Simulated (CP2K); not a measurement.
**GFN2-xTB run of C2H7BO2S (SMILES BSC(O)OC)**

Aim: the vertical ionisation energy of C2H7BO2S at GFN2-xTB, from 2 runs. 

The results are computed with CP2K 2026.2.

1 further run of the same task is left out (set aside as unsound or not needed).

## Step 1: The system as given

C2H7BO2S has 13 atoms, charge 0, and is taken as a singlet. SMILES: `BSC(O)OC`. Geometry: a rough force-field guess. This is one conformer, not always the lowest.

Bond lengths: B1–S2 1.954 Å, S2–C3 1.828 Å, C3–O4 1.401 Å, C3–O5 1.387 Å, O5–C6 1.436 Å, B1–H7 1.163 Å, B1–H8 1.159 Å, C3–H9 1.176 Å, O4–H10 0.941 Å, C6–H11 1.108 Å, C6–H12 1.124 Å, C6–H13 1.097 Å. Some angles: B1–S2–C3 96.4°, S2–C3–O4 110.6°, S2–C3–O5 110.6°, O4–C3–O5 111.2°, C3–O5–C6 111.3°, S2–B1–H7 118.4°, S2–B1–H8 117.8°, S2–C3–H9 107.3°, O4–C3–H9 106.1°, O5–C3–H9 110.9°.

## Step 2: Energy and forces at GFN2-xTB

molecule.xyz

```xyz
13

B      0.776400    -2.546800     0.248800
S     -0.806100    -1.416800     0.436600
C     -0.152300     0.008700    -0.503000
O      0.057800    -0.339400    -1.843400
O     -1.005600     1.096900    -0.394900
C     -0.712600     1.874800     0.776500
H      1.621800    -2.451500     1.041300
H      0.863600    -3.200500    -0.704100
H      0.908200     0.262500    -0.062100
H      0.454600     0.400500    -2.268300
H     -1.494200     2.647900     0.913000
H      0.292700     2.371900     0.694600
H     -0.783800     1.256900     1.679900
```

molecule.inp

```
&GLOBAL
    PROJECT_NAME molecule
    RUN_TYPE ENERGY_FORCE
    PRINT_LEVEL MEDIUM
&END GLOBAL
&FORCE_EVAL
    METHOD QS
    &DFT
        &QS
            METHOD XTB
            EPS_DEFAULT 1.0E-10
            &XTB
                GFN_TYPE TBLITE
                &TBLITE
                    METHOD GFN2
                &END TBLITE
                CHECK_ATOMIC_CHARGES F
            &END XTB
        &END QS
        &POISSON
            PERIODIC NONE
            POISSON_SOLVER ANALYTIC
        &END POISSON
        &SCF
            SCF_GUESS ATOMIC
            EPS_SCF 1.0E-06
            MAX_SCF 150
            ADDED_MOS 8
            &DIAGONALIZATION
                ALGORITHM STANDARD
            &END DIAGONALIZATION
            &MIXING
                METHOD DIRECT_P_MIXING
                ALPHA 0.4
            &END MIXING
        &END SCF
        &PRINT
            &MOMENTS
                PERIODIC F
                REFERENCE COM
                MAX_MOMENT 1
            &END MOMENTS
            &MO ON
                ENERGIES T
                OCCUPATION_NUMBERS T
                NDIGITS 6
                &EACH
                    QS_SCF 0
                &END EACH
                ADD_LAST NUMERIC
            &END MO
            &HIRSHFELD OFF
            &END HIRSHFELD
        &END PRINT
    &END DFT
    &SUBSYS
        &CELL
            ABC 15.1 17.8 15.9
            PERIODIC NONE
        &END CELL
        &TOPOLOGY
            COORD_FILE_NAME molecule.xyz
            COORD_FILE_FORMAT XYZ
            &CENTER_COORDINATES
            &END CENTER_COORDINATES
        &END TOPOLOGY
    &END SUBSYS
    &PRINT
        &FORCES ON
        &END FORCES
    &END PRINT
&END FORCE_EVAL
```

The run is started by

```console
$ OMP_NUM_THREADS=1 cp2k.psmp molecule.inp > molecule.out
```

Log:

```text
CP2K| version string:                                       CP2K version 2026.2
[...]
 GLOBAL| Method name                                                        CP2K
[...]
 GLOBAL| Run type                                                   ENERGY_FORCE
[...]
                             - Atoms:                                         13
[...]
                             - Spherical basis functions:                     36
[...]
 Number of electrons:                                                         36
[...]
  *** SCF run converged in    19 steps ***
[...]
  Fermi energy:                                                -0.33766969209128
[...]
 TB_DIPOLE| Moment [Debye]          2.47547008       1.30810394       0.92749537
 TB_DIPOLE| Derivative [a.u.]       0.00000000       0.00000000       0.00000000
[...]
 ENERGY| Total FORCE_EVAL ( QS ) energy [hartree]            -20.428256277650064
 FORCES| Atomic forces [hartree/bohr]
 FORCES|   Atom     x               y               z               |f|
 FORCES|      1 -1.97246114E-02  1.76026073E-02 -3.24450496E-04   2.64389362E-02
 FORCES|      2  2.05603020E-02 -1.79574122E-02 -1.61879177E-03   2.73462093E-02
 FORCES|      3  2.89144986E-02  1.00858957E-02 -5.77336430E-03   3.11625618E-02
 FORCES|      4 -1.41545305E-02 -1.60053388E-02  2.32903539E-02   3.16063631E-02
 FORCES|      5  1.57172012E-02  4.98530268E-03  1.54839029E-02   2.26193481E-02
 FORCES|      6 -5.85086265E-03  7.62660838E-03 -9.75383601E-04   9.66173495E-03
 FORCES|      7 -1.39032018E-03  8.47665989E-04  1.55752239E-03   2.25330952E-03
 FORCES|      8 -1.71679666E-03 -1.64172034E-03 -6.85074099E-04   2.47223845E-03
 FORCES|      9 -2.69756073E-02 -3.88505530E-03 -4.57194796E-03   2.76347562E-02
 FORCES|     10  6.05925973E-03  1.68922004E-02 -1.34042751E-02   2.23994566E-02
 FORCES|     11  7.28681700E-03 -6.89232985E-03 -1.06233611E-02   1.46101921E-02
 FORCES|     12 -1.48776334E-02 -9.62174121E-03  1.30327147E-03   1.77657084E-02
 FORCES|     13  6.15228333E-03 -2.03668278E-03 -3.65840215E-03   7.44194687E-03
[...]
```

Wall time 0.97 s (1 thread of Intel Xeon 6975P-C (Granite Rapids), shared host); peak memory 0.19 GiB.

## Step 3: The doublet cation, same level

molecule.xyz is that of step 2.

run.inp

```
&FORCE_EVAL
  METHOD Quickstep
  &DFT
    CHARGE 1
    MULTIPLICITY 2
    UKS T
    &QS
      METHOD XTB
      EPS_DEFAULT 1.0E-10
      &XTB
        GFN_TYPE TBLITE
        &TBLITE
          METHOD GFN2
        &END TBLITE
        CHECK_ATOMIC_CHARGES F
      &END XTB
    &END QS
    &POISSON
      PERIODIC NONE
      POISSON_SOLVER ANALYTIC
    &END POISSON
    &SCF
      SCF_GUESS ATOMIC
      EPS_SCF 1.0E-06
      MAX_SCF 150
      ADDED_MOS 4
      &DIAGONALIZATION
        ALGORITHM STANDARD
      &END DIAGONALIZATION
      &MIXING
        METHOD DIRECT_P_MIXING
        ALPHA 0.4
      &END MIXING
      &SMEAR ON
        METHOD FERMI_DIRAC
        ELECTRONIC_TEMPERATURE [K] 300
      &END SMEAR
    &END SCF
    &PRINT
      &MOMENTS
        PERIODIC F
        REFERENCE COM
        MAX_MOMENT 1
      &END MOMENTS
      &MO ON
        ENERGIES T
        OCCUPATION_NUMBERS T
        NDIGITS 6
        &EACH
          QS_SCF 0
        &END EACH
        ADD_LAST NUMERIC
      &END MO
      &HIRSHFELD OFF
      &END HIRSHFELD
    &END PRINT
  &END DFT
  &SUBSYS
    &CELL
      ABC 15.1 17.8 15.9
      PERIODIC NONE
    &END CELL
    &TOPOLOGY
      COORD_FILE_NAME molecule.xyz
      COORD_FILE_FORMAT XYZ
      &CENTER_COORDINATES
      &END CENTER_COORDINATES
    &END TOPOLOGY
  &END SUBSYS
  &PRINT
    &FORCES ON
    &END FORCES
  &END PRINT
&END FORCE_EVAL
&GLOBAL
  PROJECT run
  RUN_TYPE ENERGY_FORCE
  PRINT_LEVEL MEDIUM
&END GLOBAL
```

The run is started by

```console
$ OMP_NUM_THREADS=1 cp2k.psmp -i run.inp -o run.out
```

Log:

```text
CP2K| version string:                                       CP2K version 2026.2
[...]
 GLOBAL| Method name                                                        CP2K
[...]
 GLOBAL| Run type                                                   ENERGY_FORCE
[...]
                             - Atoms:                                         13
[...]
                             - Spherical basis functions:                     36
[...]
 Number of electrons:                                                         18
[...]
  *** SCF run converged in    42 steps ***
[...]
  Fermi energy:                                                -0.60120604808859
[...]
 TB_DIPOLE| Moment [Debye]          3.16598714      -2.07618415       2.53382200
 TB_DIPOLE| Derivative [a.u.]       0.00000000       0.00000000       0.00000000
[...]
 ENERGY| Total FORCE_EVAL ( QS ) energy [hartree]            -19.943126760538629
 FORCES| Atomic forces [hartree/bohr]
 FORCES|   Atom     x               y               z               |f|
 FORCES|      1 -2.41808970E-02  1.71592331E-02  7.38455647E-04   2.96597434E-02
 FORCES|      2  2.37074058E-02 -2.91316838E-02  1.67168674E-03   3.75964177E-02
 FORCES|      3  2.57056585E-02  3.59739571E-02 -2.53954678E-02   5.09885895E-02
 FORCES|      4 -1.45049509E-02 -1.99925797E-02  3.52048108E-02   4.30055293E-02
 FORCES|      5  2.09838489E-02 -9.55988813E-03  1.68152418E-02   2.85388460E-02
 FORCES|      6 -4.55851149E-03  1.20734713E-02  1.28419470E-03   1.29691130E-02
 FORCES|      7 -1.94082875E-03  9.21182721E-04  1.24564095E-03   2.48334758E-03
 FORCES|      8 -1.80946412E-03 -1.71784514E-03 -1.19752468E-03   2.76752917E-03
 FORCES|      9 -2.72183658E-02 -5.70657328E-03 -1.94354767E-03   2.78779804E-02
 FORCES|     10  6.98287376E-03  1.74291996E-02 -1.74345218E-02   2.56222574E-02
 FORCES|     11  7.39572230E-03 -6.59767307E-03 -1.02729426E-02   1.42744299E-02
 FORCES|     12 -1.59536240E-02 -9.25455147E-03  1.52181598E-03   1.85062359E-02
 FORCES|     13  5.39113287E-03 -1.59624932E-03 -2.23784215E-03   6.05146784E-03
[...]
```

It took 1.1 s on 1 thread of Intel Xeon 6975P-C (Granite Rapids), shared host; peak memory 0.19 GiB.

## Step 4: Summary of results

Level: GFN2-xTB.

| quantity | value |
| --- | --- |
| singlet C2H7BO2S: total energy | -20.42826 Eh |
| singlet C2H7BO2S: dipole moment (from atomic charges alone) | 2.95 D |
| singlet C2H7BO2S: HOMO energy | -9.89 eV |
| singlet C2H7BO2S: LUMO energy | -8.49 eV |
| singlet C2H7BO2S: HOMO–LUMO gap | 1.40 eV |
| singlet C2H7BO2S: largest force on an atom | 1.625 eV/Å |
| doublet cation: total energy | -19.94313 Eh |
| doublet cation: HOMO energy (highest over α and β) | -16.44 eV |
| doublet cation: LUMO energy (lowest over α and β) | -16.28 eV |
| doublet cation: largest force on an atom | 2.622 eV/Å |
| vertical ionisation energy (to the doublet cation) | 13.201 eV |

Removing an electron at fixed nuclei costs 13.20 eV (304 kcal/mol). The largest force (singlet C2H7BO2S) is 1.63 eV/Å: the shape isn't a stationary point for this species at this level. No empirical shift is applied, and without it xTB methods put this difference several eV too high. The dipole (singlet C2H7BO2S) comes from point charges on the atoms alone, without atomic dipoles, so it is partial.
